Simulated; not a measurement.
# SnH₆S (built from SMILES [H][H].[SH][SnH3]): a barrier at many levels of theory

How high is the barrier of this step (Sn1–H7 formed, S2–H6 formed, Sn1–S2 broken, H6–H7 broken), and how far do cheaper methods land from CCSD(T)?

The runs use an electronic-structure code, Gaussian basis; single points in def2-TZVPP on PBE0-D4/def2-TZVP structures.

Levels: SPW92, PBE-D4, BLYP-D4, r2SCAN-D4, B97M-V, PBE0-D4, B3LYP-D4, r2SCAN0-D4, BHLYP-D4, CAM-B3LYP-D4, wB97X-V, wB97M-V, B2PLYP, PBE-QIDH, RPA on PBE, Hartree-Fock, MP2, CCSD, CCSD(T). The reference is CCSD(T) at the basis limit, from triple and quadruple zeta. Zero-point energies come from PBE0-D4 vibrations.

Correlated methods freeze the cores. Filled d shells of the heavier atoms are correlated. Core potentials replace the inner electrons past krypton, and spin-orbit coupling is left out. B3LYP uses VWN-RPA correlation. B2PLYP carries no dispersion term here.

81 further runs of the same task are left out: 1 that didn't finish, 80 set aside as unsound or not needed.

## (1) The three structures

Charge 0, multiplicity 1. The folders r, ts and p hold the start, the saddle and the end; their coordinates stand in the first inputs.

```
  pair  r (Å)  ts (Å)  p (Å)
Sn1–H7  4.154   2.000  1.704
 S2–H6  3.146   1.695  1.341
Sn1–S2  2.407   2.798  3.857
 H6–H7  0.748   0.990  3.282
```

## (2) SPW92/def2-TZVPP

Contents of r/in.yaml:

```yaml
crystal:
  periodic: [false, false, false]
  atoms:
    - {symbol: Sn, position_ang: [-1.039119, -0.663703, 0.103989]}
    - {symbol: S, position_ang: [1.098709, -0.659729, 1.209858]}
    - {symbol: H, position_ang: [-0.916088, -1.889976, -1.067967]}
    - {symbol: H, position_ang: [-2.260995, -1.009368, 1.242382]}
    - {symbol: H, position_ang: [-1.309324, 0.860694, -0.609867]}
    - {symbol: H, position_ang: [1.841002, 1.283719, -1.150354]}
    - {symbol: H, position_ang: [1.807443, 1.721852, -1.755524]}
    - {symbol: H, position_ang: [0.778374, 0.356613, 2.027584]}
basis:
  gaussian: {orbitals: def2-TZVPP}
hamiltonian: {xc: lda}
```

Contents of ts/in.yaml:

```yaml
crystal:
  periodic: [false, false, false]
  atoms:
    - {symbol: Sn, position_ang: [-0.811636, -0.214702, -0.393368]}
    - {symbol: S, position_ang: [1.525386, -0.561599, 1.104877]}
    - {symbol: H, position_ang: [-0.508051, -1.609166, -1.309129]}
    - {symbol: H, position_ang: [-1.672915, -0.420444, 1.067729]}
    - {symbol: H, position_ang: [-1.713143, 0.953103, -1.286420]}
    - {symbol: H, position_ang: [1.259214, 0.479217, -0.205825]}
    - {symbol: H, position_ang: [0.738891, 0.936744, -0.913331]}
    - {symbol: H, position_ang: [1.182255, 0.436947, 1.935566]}
basis:
  gaussian: {orbitals: def2-TZVPP}
hamiltonian: {xc: lda}
```

Contents of p/in.yaml:

```yaml
crystal:
  periodic: [false, false, false]
  atoms:
    - {symbol: Sn, position_ang: [-1.185680, 0.059567, -0.830269]}
    - {symbol: S, position_ang: [1.916658, -0.721915, 1.324955]}
    - {symbol: H, position_ang: [-0.637192, -1.481968, -1.296190]}
    - {symbol: H, position_ang: [-1.620623, 0.064628, 0.816593]}
    - {symbol: H, position_ang: [-2.560828, 0.465429, -1.761545]}
    - {symbol: H, position_ang: [2.600445, 0.212146, 0.647091]}
    - {symbol: H, position_ang: [0.023343, 1.226847, -1.114098]}
    - {symbol: H, position_ang: [1.463877, 0.175367, 2.213564]}
basis:
  gaussian: {orbitals: def2-TZVPP}
hamiltonian: {xc: lda}
```

One command serves all of them, each in its own folder.

Started as:

```
$ dft run in.yaml --threads 2 --pin off --events-out ev --progress --plain --max-ram 4352MiB
```

After this run come: PBE-D4/def2-TZVPP; BLYP-D4/def2-TZVPP; r2SCAN-D4/def2-TZVPP; B97M-V/def2-TZVPP; PBE0-D4/def2-TZVPP; B3LYP-D4/def2-TZVPP; r2SCAN0-D4/def2-TZVPP; BHLYP-D4/def2-TZVPP; CAM-B3LYP-D4/def2-TZVPP; wB97X-V/def2-TZVPP; wB97M-V/def2-TZVPP; B2PLYP/def2-TZVPP; PBE-QIDH/def2-TZVPP; RPA on PBE/def2-TZVPP; CCSD(T)/def2-TZVPP; MP2/def2-QZVPP; Vibrations of the start structure; Vibrations of the end structure.

Q: Predict the outcome of this session. Wanted: barrier, CCSD(T)/CBS; reverse barrier, CCSD(T)/CBS; step energy, CCSD(T)/CBS; barrier with zero-point energy; step energy with zero-point energy; imaginary mode at the saddle; largest T1 diagnostic.

**Answer**, as computed:

```
                          quantity           value
              barrier, CCSD(T)/CBS   52.1 kcal/mol
      reverse barrier, CCSD(T)/CBS   42.8 kcal/mol
          step energy, CCSD(T)/CBS   +9.3 kcal/mol
    barrier with zero-point energy   52.3 kcal/mol
step energy with zero-point energy  +10.4 kcal/mol
      imaginary mode at the saddle      1345i cm⁻¹
             largest T1 diagnostic           0.015
```

What this shows: The functionals run from wB97M-V, off by -0.2 kcal/mol, to SPW92, off by -16.3 kcal/mol, against CCSD(T)/CBS. Mean unsigned error by rung: LDA 16.3, GGA 8.0, meta-GGA 6.2, hybrid 3.4, range-separated hybrid 0.5, double hybrid 0.5 kcal/mol. PBE-D4 gives a barrier 9.7 kcal/mol too low, outside chemical accuracy (1 kcal/mol). Every functional without exact exchange puts the barrier too low, the usual mark of self-interaction error, which favours the spread-out density of a saddle. The barrier rises with the share of exact exchange, from BLYP-D4 through B3LYP-D4 to BHLYP-D4 (-6.4, -3.1, +1.9 kcal/mol). Hartree-Fock, with no correlation, is off by +12.4 kcal/mol. Zero-point motion raises the barrier by 0.2 kcal/mol.

Timing: 136 of the runs behind this (inputs of 2 to 8 atoms) needed 0.1 to 59 s of wall time each (median 1.8 s), on 2 threads (processor not recorded). Among them: PBE-D4/def2-TZVPP (7 runs, 2 to 8 atoms), 0.1 to 1.4 s each; CCSD(T)/def2-QZVPP (2 runs, 2 to 3 atoms), 0.25 to 2.5 s each; B3LYP-D4/def2-TZVPP (7 runs, 2 to 8 atoms), 0.1 to 2 s each; B97M-V/def2-TZVPP (7 runs, 2 to 8 atoms), 0.2 to 5.5 s each; MP2/def2-QZVPP (5 runs, 5 to 8 atoms), 2.5 to 12 s each; PBE0-D4/def2-TZVP vibrational analysis (7 runs, 2 to 8 atoms), 0.2 to 59 s each. The times give a sense of scale, and aren't a controlled comparison. The program was a development build.
